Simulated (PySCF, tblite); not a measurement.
# C₆H₂ClNOS: geometry, infrared bands and NMR shifts

What infrared bands and NMR shifts should C₆H₂ClNOS (`N#Cc1csc(C(=O)Cl)c1`) show?

Computed with tblite 0.8.0 and PySCF 2.14.0, with density-fitted response routines of our own, on a single molecule in the gas phase. Atoms are numbered from 0 throughout.

**1. Starting geometry**

12 atoms, charge 0, multiplicity 1; geometry from: force field or distance geometry start.

Bonds of the start (Å): N0–C1 1.18, C1–C2 1.47, C2–C3 1.35, C3–S4 1.82, S4–C5 1.77, C5–C6 1.46, C6–O7 1.27, C6–Cl8 1.75, C5–C9 1.35, C9–C2 1.36, C3–H10 1.07, C9–H11 1.11.

**2. Optimising the geometry with GFN2-xTB**

The job: settings as JSON, then the geometry in Å.

```
{"job": {"kind": "relax", "xc": "GFN2-xTB", "basis": "xTB"}, "charge": 0, "multiplicity": 1}
N      2.945600     2.277600    -0.363100
C      2.133600     1.425200    -0.251500
C      1.173500     0.330500    -0.088000
C      1.589700    -0.954600     0.000200
S      0.090700    -1.973300     0.185600
C     -0.965200    -0.557800     0.095700
C     -2.428000    -0.548300     0.167600
O     -2.997000    -1.676200     0.310000
Cl    -3.337500     0.941600     0.078100
C     -0.174100     0.533600    -0.039000
H      2.588500    -1.348800    -0.007000
H     -0.618500     1.549800    -0.114700
```

Run with:

```
> OMP_NUM_THREADS=1 python probes_run.py task.json out
```

This one command runs all jobs of the session in turn.

**Question.** This job is followed by: GFN2-xTB harmonic vibrations, gas phase; GIAO PBE0/pcSseg-1 NMR shielding, non-relativistic, gas phase. What will the session give for the following? strongest single infrared mode (GFN2-xTB); zero-point energy (GFN2-xTB); 13C shifts against TMS (PBE0/pcSseg-1); 1H shifts against TMS (PBE0/pcSseg-1); 15N shifts against NH3 (PBE0/pcSseg-1); 33S shifts against CS2 (PBE0/pcSseg-1); 17O shifts against H2O (PBE0/pcSseg-1); 35Cl shifts against HCl (PBE0/pcSseg-1).

The runs gave:

| quantity | value |
| --- | --- |
| strongest single infrared mode (GFN2-xTB) | 1787 cm⁻¹, 409 km/mol |
| zero-point energy (GFN2-xTB) | 39.9 kcal/mol |
| 13C shifts against TMS (PBE0/pcSseg-1) | 167.2, 156.8, 149.0, 146.8, 118.3, 117.6 ppm |
| 1H shifts against TMS (PBE0/pcSseg-1) | 8.32, 8.17 ppm |
| 15N shifts against NH3 (PBE0/pcSseg-1) | 320.7 ppm |
| 33S shifts against CS2 (PBE0/pcSseg-1) | 265 ppm |
| 17O shifts against H2O (PBE0/pcSseg-1) | 556.3 ppm |
| 35Cl shifts against HCl (PBE0/pcSseg-1) | 433 ppm |

**Reading.** Over 37 steps the energy fell by 0.846 eV; of the close pairs, C3–S4 changed most, 1.822 to 1.700 Å. No mode is imaginary among the 30: a minimum at this level. The strongest single mode, at 1787 cm⁻¹, moves mainly C6 and O7. Unscaled tight-binding wavenumbers are off by several per cent, some by more. Its intensities can rank the bands wrongly. NICS(1)zz of -24 ppm above the planar ring from C2 marks a diatropic (aromatic) ring current.

Wall time with 12 atoms in the input: PBE0/pcSseg-1 NMR shielding in PySCF, 62 s, on one thread of Arm Neoverse V1. The hosts were shared, so the times are rough.
